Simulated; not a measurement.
# Ta3W: a trial structure relaxed, part 2 of 2

Where does this trial cell of Ta3W go when cell and atoms are let free?

DFT PBE, scalar-relativistic, plane waves, PAW. Earlier steps stand in the parts before.

## Step 4: Final relaxation

The end of the coarse run is made exact in the group found at a tolerance of 0.06 Å and reduced to its primitive cell.

input.yaml

```yaml
crystal:
  lattice:
    - [2.7235773663, -4.7843670012, 0.0]
    - [2.7235773663, 4.7843670012, 0.0]
    - [0.0, 0.0, 2.7699921898]
  atoms:
    - { symbol: Ta, position: [0.0, 0.5, 0.0] }
    - { symbol: Ta, position: [0.0, 0.0, 0.5] }
    - { symbol: Ta, position: [0.5, 0.0, 0.0] }
    - { symbol: W, position: [0.5, 0.5, 0.5] }
basis:
  ecutwfc: 420
kpoints:
  mp_grid: { grid: [10, 10, 16] }
hamiltonian:
  xc: pbe
scf:
  occupations: { method: gaussian, width: 0.1 }
output:
  forces: true
  stress: true
  eigenvalues: true
  write_density: true
  write_potential: true
  elf: true
  volumetric_format: npy
relax:
  adjacent_minimum: "off"
  f_tol: 0.01
  max_steps: 80
  cell: { stress_tol: 0.05 }
```

Command:

```bash
> dft run input.yaml --threads 1 --pin off --max-ram 2560MiB --backend cpu --events-out ev --progress --plain --runs-dir out
```

What it wrote:

```text
Warning: RAYON_NUM_THREADS=1 ignored (pool sized by the plan → 1); use --threads N
Engine: dft, x86_64-unknown-linux-gnu
Pseudopotentials: kind: paw
Pseudopotential: Ta, paw, valence charge 13, recommended cutoff 420 eV (normal), Ta.paw
Pseudopotential: W, paw, valence charge 14, recommended cutoff 420 eV (normal), W.paw
Functional definition: PBE
  parameter kappa = 0.804
  parameter beta = 0.06672455060314922
  exchange = pbe_x(kappa = kappa, mu = beta*pi^2/3)
  correlation = pbe_c(beta = beta)
Crystal: 4 atoms, lattice volume = 72.189 Å³
Basis set: ecut = 420 eV, 1395 PW (Γ), exchange–correlation on 80×80×40 points (8 copies of the dense FFT grid, shifted against one another)
Bands: 32, of which v1, the nominal top of the filled ones, is band 27 counted from 1 (26 counted from 0)
Symmetry: 8 space group operations
Space group: Cmmm (ITA 65), of the structure as read, at distance tolerance 4.2e-5 Å
k-points: 279 of 1600
Non-local potential: Ta, projectors of the file, l = 0: 3, l = 1: 2, l = 2: 2, l = 3: 1
Non-local potential: W, projectors of the file, l = 0: 3, l = 1: 2, l = 2: 2, l = 3: 1
PAW form: soft (Blöchl's): semilocal exchange-correlation on the pseudo side does not see the compensation charge
PAW one-centre angular grid: Ta, 590 points (default); XC on 64 Gauss nodes
PAW one-centre angular grid: W, 590 points (default); XC on 64 Gauss nodes
Initial density: superposition of atomic densities (neutral atoms: chi_scale 0, normalization atom), corrected by the library's trained network
Initial wavefunctions: pseudopotential atomic-orbital guess
Functional: x = pbe(κ = 0.804, μ = 0.2195149727645171), c = pbe(β = 0.06672455060314922)
SCF iter   1: F=—  HF=-40180.801587 eV  |F-HF|=—  |Δ(HF+E_count)|=         —  Δρ=9.87e-3  dr2=8.51e-2  ethr=1.77e-3  ⟨swp⟩=4.3  Hψ=35305  notcnv=0
preconditioner: auto → Kerker (q_TF=auto, 2.591 Å⁻¹)  [metal: Δε(μ)=0.002 eV  Ē_g=4.166 eV  σ=0.100 eV  W_gap=0.01  n_scr=14 (ndim 8)  ℏωp=20.0 eV  f_vac=0.000  D(μ)=3.74/eV (n_scr^D=32)]
SCF iter   2: F=—  HF=-40180.791358 eV  |F-HF|=—  |Δ(HF+E_count)|=   1.02e-2  Δρ=5.57e-3  dr2=2.35e-2  ethr=1.60e-4  ⟨swp⟩=1.0  Hψ=11160  notcnv=0
SCF iter   3: F=—  HF=-40180.787125 eV  |F-HF|=—  |Δ(HF+E_count)|=   4.23e-3  Δρ=6.28e-4  dr2=2.16e-4  ethr=4.43e-5  ⟨swp⟩=2.0  Hψ=10271  notcnv=0
SCF iter   4: F=—  HF=-40180.787095 eV  |F-HF|=—  |Δ(HF+E_count)|=   2.93e-5  Δρ=8.98e-5  dr2=2.99e-6  ethr=4.07e-7  ⟨swp⟩=2.0  Hψ=11690  notcnv=0
SCF iter   5: F=—  HF=-40180.787106 eV  |F-HF|=—  |Δ(HF+E_count)|=   1.02e-5  Δρ=1.39e-5  dr2=8.45e-8  ethr=5.64e-9  ⟨swp⟩=2.8  Hψ=14397  notcnv=0
SCF iter   6: F=-40180.787106 eV  HF=-40180.787106 eV  |F-HF|=6.26e-10  |Δ(HF+E_count)|=   8.32e-9  Δρ=2.22e-6  dr2=2.81e-9  ethr=1.59e-10  ⟨swp⟩=8.4  Hψ=58536  notcnv=0
SCF 1 converged in 6 iterations: F = -40180.787106 eV  dr2 = 2.81e-9
relax step   1: F+E_penalty+E_count = -40180.78710559 eV  Δ(F+E_penalty+E_count) = +0.000e0 eV  max|allowed force component| = 7.652e-29 eV/Å  Δτ_max = 0.0000 Å  P = -0.529 GPa  Ω = 72.189 Å³  (6 SCF iters, dr2 threshold 1.00e-7 eV, accepted)
Crystal: 4 atoms, lattice volume = 70.439 Å³
Basis set: ecut = 420 eV, 1375 PW (Γ), exchange–correlation on 80×80×40 points (8 copies of the dense FFT grid, shifted against one another)
Initial density: handed on by an earlier stage of this run
Initial wavefunctions: those handed on with the density
iter 1 solved again at ethr=1.06e-4 eV; its pass at ethr=3.10e-3 eV (dr2=5.60e-2 eV) is discarded
SCF iter   1: F=—  HF=-40180.769615 eV  |F-HF|=—  |Δ(HF+E_count)|=         —  Δρ=6.29e-3  dr2=5.66e-2  ethr=1.06e-4  ⟨swp⟩=1.0  Hψ=48992  notcnv=0
preconditioner: auto → Kerker (q_TF=auto, 2.602 Å⁻¹)  [metal: Δε(μ)=0.002 eV  Ē_g=4.212 eV  σ=0.100 eV  W_gap=0.01  n_scr=14 (ndim 8)  ℏωp=20.3 eV  f_vac=0.000  D(μ)=3.72/eV (n_scr^D=32)]
SCF iter   2: F=—  HF=-40180.761995 eV  |F-HF|=—  |Δ(HF+E_count)|=   7.62e-3  Δρ=2.85e-3  dr2=5.12e-3  ethr=1.06e-4  ⟨swp⟩=1.8  Hψ=9508  notcnv=0
SCF iter   3: F=—  HF=-40180.760744 eV  |F-HF|=—  |Δ(HF+E_count)|=   1.25e-3  Δρ=1.26e-3  dr2=1.17e-3  ethr=9.66e-6  ⟨swp⟩=1.4  Hψ=9323  notcnv=0
SCF iter   4: F=—  HF=-40180.760452 eV  |F-HF|=—  |Δ(HF+E_count)|=   2.92e-4  Δρ=1.83e-4  dr2=2.14e-5  ethr=2.21e-6  ⟨swp⟩=2.1  Hψ=11692  notcnv=0
SCF iter   5: F=—  HF=-40180.760455 eV  |F-HF|=—  |Δ(HF+E_count)|=   2.88e-6  Δρ=6.67e-5  dr2=3.96e-6  ethr=4.03e-8  ⟨swp⟩=2.0  Hψ=11877  notcnv=0
SCF iter   6: F=-40180.760455 eV  HF=-40180.760455 eV  |F-HF|=7.28e-8  |Δ(HF+E_count)|=   4.51e-7  Δρ=1.07e-5  dr2=1.16e-7  ethr=7.55e-10  ⟨swp⟩=8.7  Hψ=62687  notcnv=0
SCF 2 converged in 6 iterations: F = -40180.760455 eV  dr2 = 1.16e-7
relax step   2: F+E_penalty+E_count = -40180.76045477 eV  Δ(F+E_penalty+E_count) = +2.665e-2 eV  max|allowed force component| = 1.144e-29 eV/Å  Δτ_max = 0.0000 Å  P = +4.708 GPa  Ω = 70.439 Å³  energy of the carried Pulay correction = +7.031e-4 eV  (6 SCF iters, dr2 threshold 4.00e-7 eV, rejected (line search))
Crystal: 4 atoms, lattice volume = 71.835 Å³
Basis set: ecut = 420 eV, 1391 PW (Γ), exchange–correlation on 80×80×40 points (8 copies of the dense FFT grid, shifted against one another)
iter 1 solved again at ethr=5.23e-5 eV; its pass at ethr=3.10e-3 eV (dr2=2.77e-2 eV) is discarded
SCF iter   1: F=—  HF=-40180.799256 eV  |F-HF|=—  |Δ(HF+E_count)|=         —  Δρ=4.16e-3  dr2=2.79e-2  ethr=5.23e-5  ⟨swp⟩=1.0  Hψ=51670  notcnv=0
preconditioner: auto → Kerker (q_TF=auto, 2.593 Å⁻¹)  [metal: Δε(μ)=0.005 eV  Ē_g=4.173 eV  σ=0.100 eV  W_gap=0.03  n_scr=14 (ndim 8)  ℏωp=20.1 eV  f_vac=0.000  D(μ)=3.85/eV (n_scr^D=32)]
SCF iter   2: F=—  HF=-40180.796230 eV  |F-HF|=—  |Δ(HF+E_count)|=   3.03e-3  Δρ=2.14e-3  dr2=6.57e-3  ethr=5.23e-5  ⟨swp⟩=1.0  Hψ=8940  notcnv=0
SCF iter   3: F=—  HF=-40180.795190 eV  |F-HF|=—  |Δ(HF+E_count)|=   1.04e-3  Δρ=2.64e-4  dr2=4.10e-5  ethr=1.24e-5  ⟨swp⟩=1.9  Hψ=9721  notcnv=0
SCF iter   4: F=—  HF=-40180.795195 eV  |F-HF|=—  |Δ(HF+E_count)|=   4.98e-6  Δρ=4.50e-5  dr2=1.19e-6  ethr=7.73e-8  ⟨swp⟩=2.1  Hψ=12706  notcnv=0
SCF iter   5: F=—  HF=-40180.795194 eV  |F-HF|=—  |Δ(HF+E_count)|=   9.48e-7  Δρ=6.67e-6  dr2=3.40e-8  ethr=2.25e-9  ⟨swp⟩=2.4  Hψ=13269  notcnv=0
SCF iter   6: F=—  HF=-40180.795194 eV  |F-HF|=—  |Δ(HF+E_count)|=   3.19e-9  Δρ=1.35e-6  dr2=1.42e-9  ethr=6.41e-11  ⟨swp⟩=2.2  Hψ=11252  notcnv=0
SCF iter   7: F=-40180.795194 eV  HF=-40180.795194 eV  |F-HF|=2.91e-11  |Δ(HF+E_count)|=  6.55e-11  Δρ=1.91e-7  dr2=2.46e-11  ethr=1.00e-12  ⟨swp⟩=5.8  Hψ=47222  notcnv=0
SCF 3 converged in 7 iterations: F = -40180.795194 eV  dr2 = 2.46e-11
relax step   3: F+E_penalty+E_count = -40180.79519376 eV  Δ(F+E_penalty+E_count) = -8.088e-3 eV  max|allowed force component| = 1.735e-29 eV/Å  Δτ_max = 0.0000 Å  P = +0.385 GPa  Ω = 71.835 Å³  energy of the carried Pulay correction = +1.453e-4 eV  (7 SCF iters, accepted)
[... 12 lines left out ...]
relax step   4: F+E_penalty+E_count = -40180.79568695 eV  Δ(F+E_penalty+E_count) = -4.932e-4 eV  max|allowed force component| = 3.155e-30 eV/Å  Δτ_max = 0.0000 Å  P = +0.084 GPa  Ω = 71.937 Å³  energy of the carried Pulay correction = +1.066e-4 eV  (6 SCF iters, dr2 threshold 4.00e-7 eV, accepted)
[... 13 lines left out ...]
relax step   5: F+E_penalty+E_count = -40180.79568146 eV  Δ(F+E_penalty+E_count) = +5.496e-6 eV  max|allowed force component| = 1.267e-29 eV/Å  Δτ_max = 0.0000 Å  P = -0.032 GPa  Ω = 71.975 Å³  energy of the carried Pulay correction = +9.285e-5 eV  (6 SCF iters, accepted)
[... 13 lines left out ...]
relax step   6: F+E_penalty+E_count = -40180.79568898 eV  Δ(F+E_penalty+E_count) = -7.520e-6 eV  max|allowed force component| = 5.049e-29 eV/Å  Δτ_max = 0.0000 Å  P = +0.001 GPa  Ω = 71.965 Å³  energy of the carried Pulay correction = +9.649e-5 eV  (6 SCF iters, accepted)
Initial wavefunctions: pseudopotential atomic-orbital guess (no wavefunctions were taken with the density)
iter 1 solved again at ethr=3.63e-9 eV; its pass at ethr=3.10e-3 eV (dr2=1.92e-6 eV) is discarded
SCF iter   1: F=—  HF=-40180.795594 eV  |F-HF|=—  |Δ(HF+E_count)|=         —  Δρ=1.12e-4  dr2=2.19e-7  ethr=3.63e-9  ⟨swp⟩=4.1  Hψ=64233  notcnv=0
SCF iter   2: F=—  HF=-40180.795611 eV  |F-HF|=—  |Δ(HF+E_count)|=   1.66e-5  Δρ=5.71e-5  dr2=5.71e-8  ethr=4.14e-10  ⟨swp⟩=1.0  Hψ=8928  notcnv=0
SCF iter   3: F=—  HF=-40180.795615 eV  |F-HF|=—  |Δ(HF+E_count)|=   3.96e-6  Δρ=5.31e-7  dr2=5.25e-11  ethr=1.08e-10  ⟨swp⟩=2.0  Hψ=10952  notcnv=0
iter 4 did not close the SCF: its close was put off for the readings that it lacked (scf_convergence_deferred on its scf_iter line)
SCF iter   4: F=-40180.795615 eV  HF=-40180.795615 eV  |F-HF|=7.28e-12  |Δ(HF+E_count)|=  6.55e-11  Δρ=1.27e-7  dr2=3.52e-12  ethr=1.00e-12  ⟨swp⟩=1.7  Hψ=10232  notcnv=0
iter 5 did not close the SCF: its close was put off for the readings that it lacked (scf_convergence_deferred on its scf_iter line)
SCF iter   5: F=-40180.795615 eV  HF=-40180.795615 eV  |F-HF|=1.46e-11  |Δ(HF+E_count)|=  2.91e-11  Δρ=1.49e-8  dr2=9.36e-14  ethr=1.00e-12  ⟨swp⟩=1.0  Hψ=8928  notcnv=0
iter 6 did not close the SCF: its close was put off for the readings that it lacked (scf_convergence_deferred on its scf_iter line)
SCF iter   6: F=-40180.795615 eV  HF=-40180.795615 eV  |F-HF|=0.00e0  |Δ(HF+E_count)|=  1.46e-11  Δρ=2.38e-9  dr2=3.70e-15  ethr=1.00e-12  ⟨swp⟩=1.0  Hψ=8928  notcnv=0
iter 7 did not close the SCF: its close was put off for the readings that it lacked (scf_convergence_deferred on its scf_iter line)
SCF iter   7: F=-40180.795615 eV  HF=-40180.795615 eV  |F-HF|=0.00e0  |Δ(HF+E_count)|=    0.00e0  Δρ=3.45e-10  dr2=6.92e-17  ethr=1.00e-12  ⟨swp⟩=1.0  Hψ=8928  notcnv=0
SCF iter   8: F=-40180.795615 eV  HF=-40180.795615 eV  |F-HF|=0.00e0  |Δ(HF+E_count)|=  7.28e-12  Δρ=1.28e-10  dr2=8.31e-18  ethr=1.00e-12  ⟨swp⟩=2.7  Hψ=22444  notcnv=0
SCF 7 converged in 8 iterations: F = -40180.795615 eV  dr2 = 8.31e-18
relax step   7: F+E_penalty+E_count = -40180.79561501 eV  Δ(F+E_penalty+E_count) = +7.397e-5 eV  max|allowed force component| = 5.680e-29 eV/Å  Δτ_max = 0.0000 Å  P = -0.000 GPa  Ω = 71.965 Å³  stress off target by 6.08e-3 GPa  SCF on the basis re-selected at this cell (its energy is not comparable with the rows above)  (8 SCF iters)
basis re-selected at this cell: Δ(F+E_penalty+E_count) = +7.397e-5 eV, ΔP = -0.001 GPa vs the last step (what re-selecting the basis moved, of the pressure what is left beyond the Pulay correction that the steps carried, after the strain that the cell walked since its last selection, with what the two solves' SCF thresholds leave and, on support functions, any second-order correction that the steps lacked; it is no measure of the basis error at this ecutwfc). This SCF's stress stands 6.08e-3 GPa from its target on what of the cell is left free (relax.cell.stress_tol is 5.00e-2 GPa) and its largest allowed force component is 5.68e-29 eV/Å (relax.f_tol is 1.00e-2 eV/Å): within both
SCF converged after 8 iterations
Free energy (F): -40180.795615 eV
Harris-Foulkes:  -40180.795615 eV  (|F-HF|=0.00e0)
Internal energy: -40180.775980 eV  (E = F + TS)
E sigma→0 (E₀):  -40180.785797 eV
Entropy (-TS):   -0.019635 eV (-4.909 meV/atom)
Fermi energy:    18.960758 eV
--- Per-component energies (eV) ---
  E_band       = -431.150965
  E_kinetic    = 1545.500589
  E_local      = -2354.318667  (includes V_loc(G=0)·N_el)
  E_nonlocal   = 45.701381
  E_hartree    = 822.678207
  E_xc         = -921.143744
  E_vxc        = -849.388432  (∫ρ·V_xc dr)
  E_paw        = -33752.492985  (= ΣΔE_a)
  E_vpaw       = -464.002661  (= ΣTr[D̂ρ^β])
  E_aug_tail   = 0.000412  (compensation charges beyond the density's cutoff)
  E_ewald      = -5566.701172
  E_smearing   = -0.019635  (= −TS)
  E_closure    = 0.000000  (closes the sum)
  Σ components = -40180.795615   (vs F -40180.795615, Δ=0.00e0)
--- Forces (eV/Å), atoms counted from 1 ---
  atom   1  Ta     0.00000000    -0.00000000     0.00000000
  atom   2  Ta     0.00000000     0.00000000     0.00000000
  atom   3  Ta     0.00000000    -0.00000000     0.00000000
  atom   4  W     -0.00000000     0.00000000     0.00000000
  max |Σ_I F_I| component: 1.01e-28 eV/Å
--- Stress (GPa, compression-positive) ---
        0.006076       0.000000      -0.000000
        0.000000      -0.002749       0.000000
       -0.000000       0.000000      -0.004776
  P = ⅓ Tr σ = -0.0005 GPa (-0.005 kbar)
--- Band table (eV; the first three rows and the last of 279) ---
  k-point 0: bands = ["-54.5713", "-48.3702", "-48.3127", "-48.2623", "-18.8869", "-18.8376", "-18.3881", "-15.5616", "-15.1379", "-15.0215", "-14.6248", "-14.5525", "-14.4015", "-14.3086", "-14.2612", "-14.2307", "10.7425", "14.1010", "14.2439", "14.2778", "15.5881", "17.5108", "17.8154", "18.0098", "19.8103", "19.8483", "19.9682", "20.0469", "20.2334", "20.2451", "20.4886", "20.7367"]
  k-point 1: bands = ["-54.5692", "-48.3666", "-48.3101", "-48.2593", "-18.8830", "-18.8333", "-18.4212", "-15.5524", "-15.1310", "-15.0135", "-14.6237", "-14.5547", "-14.4458", "-14.3088", "-14.3053", "-14.2747", "10.8665", "14.2257", "14.3596", "14.3892", "15.6833", "17.6346", "17.9337", "18.1735", "19.2383", "19.4844", "19.6615", "20.0335", "20.1242", "20.5149", "20.5350", "20.7321"]
  k-point 2: bands = ["-54.5632", "-48.3564", "-48.3030", "-48.2507", "-18.8717", "-18.8208", "-18.5146", "-15.5260", "-15.1107", "-14.9901", "-14.6209", "-14.5704", "-14.5620", "-14.4427", "-14.3986", "-14.2958", "11.2249", "14.5624", "14.6815", "14.7019", "15.9799", "17.9603", "18.3039", "18.3644", "18.6655", "18.6683", "19.1138", "19.6567", "20.2586", "20.3996", "20.4339", "20.6723"]
  k-point 278: bands = ["-54.5162", "-48.2642", "-48.2571", "-48.1830", "-19.2207", "-18.7846", "-18.7289", "-15.5601", "-15.5130", "-15.3231", "-15.2498", "-14.7193", "-14.7094", "-14.6978", "-14.6668", "-14.2194", "14.2116", "14.2604", "14.3593", "14.4780", "15.5614", "15.5620", "17.6244", "17.9963", "19.8032", "19.9704", "20.3456", "20.6156", "23.2845", "23.3714", "23.4145", "23.4188"]
--- Relaxed structure (6 steps of the walk, 5 accepted, 1 SCFs on fresh bases) ---
  F+E_penalty+E_count = -40180.79561501 eV   max|allowed force component| = 5.680e-29 eV/Å   (the final SCF, on the basis selected at the relaxed cell)
  cell:  # Å, volume = 71.9647 Å³
    - [2.7479187000238205, -4.755456746887414, 6.56417428105307e-33]
    - [2.7479187000238205, 4.755456746887414, -5.173057682466236e-34]
    - [3.0749591989700108e-33, -2.0499727993133404e-33, 2.7535525389757742]
  atoms:
    - { symbol: Ta, position: [2.7755575615628914e-17, 0.4999999999999999, -6.41463530422127e-50] }
    - { symbol: Ta, position: [-3.29223985151484e-35, -8.201683708026214e-35, 0.49999999999999994] }
    - { symbol: Ta, position: [0.4999999999999999, 2.7755575615628914e-17, -1.7105694144590052e-49] }
    - { symbol: W, position: [0.49999999999999994, 0.49999999999999994, 0.49999999999999994] }
```

Wall time 80 s (1 thread of AMD EPYC 9R45 (Zen 5), shared host); peak memory 0.8 GiB.

Relaxation path:

```csv
step,energy from step 1 (eV/cell),largest force component (eV/Å),pressure (GPa),volume (Å³)
1,0.0000,0.0000,-0.53,72.19
2,0.0267,0.0000,4.71,70.44
3,-0.0081,0.0000,0.39,71.83
4,-0.0086,0.0000,0.08,71.94
5,-0.0086,0.0000,-0.03,71.98
6,-0.0086,0.0000,0.00,71.96
7,-0.0085,0.0000,0.00,71.96
```

Step 1 is the start. Step 7 repeats the geometry before it on a plane-wave basis chosen anew for that cell, so its energy need not be comparable with the rows above. Step 2 was tried and not accepted.

Lengths and angles in the start's conventional setting:

|  | before | after | change |
| --- | --- | --- | --- |
| a (Å) | 5.447 | 5.496 | +0.9 % |
| b (Å) | 9.569 | 9.511 | -0.6 % |
| c (Å) | 2.770 | 2.754 | -0.6 % |
| volume (Å³/atom) | 18.05 | 17.99 | -0.3 % |
| shortest distance (Å) | 2.724 | 2.748 | +0.9 % |
| space group (0.01 Å) | Cmmm | Cmmm | same |

The run keeps the 8 symmetry operations of the start, so it could not have lowered the symmetry.

The maps below are laid out on this run's own conventional cell (a, b, c = 5.496, 9.511, 2.754 Å).

Density in a lattice plane of the grid's cell (edges 5.50 and 9.51 Å, at 0.500 of the third edge), which holds Ta and W.

Ten even steps from ' ' (0.20 e/Å³) to '@' (5.38 e/Å³):
```
##++..    ..**%%**..    ..++
..            ..            
                            
                            
                            
                            
                            
..            ..            
%%**..    ..++##++..    ..**
**@@--    --%%++%%--    --@@
%%**..    ..++##++..    ..**
..            ..            
                            
                            
                            
                            
                            
..            ..            
##++..    ..**%%**..    ..++
++%%--    --@@**@@--    --%%
```
Columns run along the first of these edges and rows up along the second, over one cell in 14 and 20 even steps from the bottom left corner. Atoms in the plane (fractional): Ta at (0.00, 1.00), Ta at (0.50, 0.50), W at (0.00, 0.50), W at (0.50, 1.00).

ELF in the same plane.

Ten even steps from '0' (0.00) to '9' (0.72):
```
89545598955459
43367334337633
45677655567765
76555567655556
75444457544445
76555567655556
55677654567765
43376334336733
89554598954559
08854970794588
89554598954559
43376334336733
55677654567765
76555567655556
75444457544445
76555567655556
45677655567765
43367334337633
89545598955459
07945880885497
```
Columns run along the first of these edges and rows up along the second, over one cell in 14 and 20 even steps from the bottom left corner. Atoms in the plane (fractional): Ta at (0.00, 1.00), Ta at (0.50, 0.50), W at (0.00, 0.50), W at (0.50, 1.00).

Both are smooth fields of the valence electrons: close to the nuclei they are not physical.

Outside the cores ELF peaks at 0.60 between the atoms, 1.8 Å from Ta.

## Step 5: Outcome

The summary covers parts 1 to 2. Changes of volume or cell count from the first structure of part 1.

| quantity | value |
| --- | --- |
| symmetry at the end (tolerance 0.05 Å) | space group Cmmm (No. 65) |
| conventional cell | a = 5.496 Å, b = 9.511 Å, c = 2.754 Å, α = 90.00°, β = 90.00°, γ = 90.00° |
| volume | 17.99 Å³/atom |
| energy over the elements | +0.20 eV/atom |
| gap on the mesh | none (metal) |

**Reading.** The space group Cmmm (No. 65) is kept, and the volume per atom grows by 6.4 % from the first guess. The formation energy is positive, so the separate elements lie lower. No finished test with a distortion of lower symmetry is shown, so the end may be a saddle point. Spin-orbit coupling is left out for Ta, W.
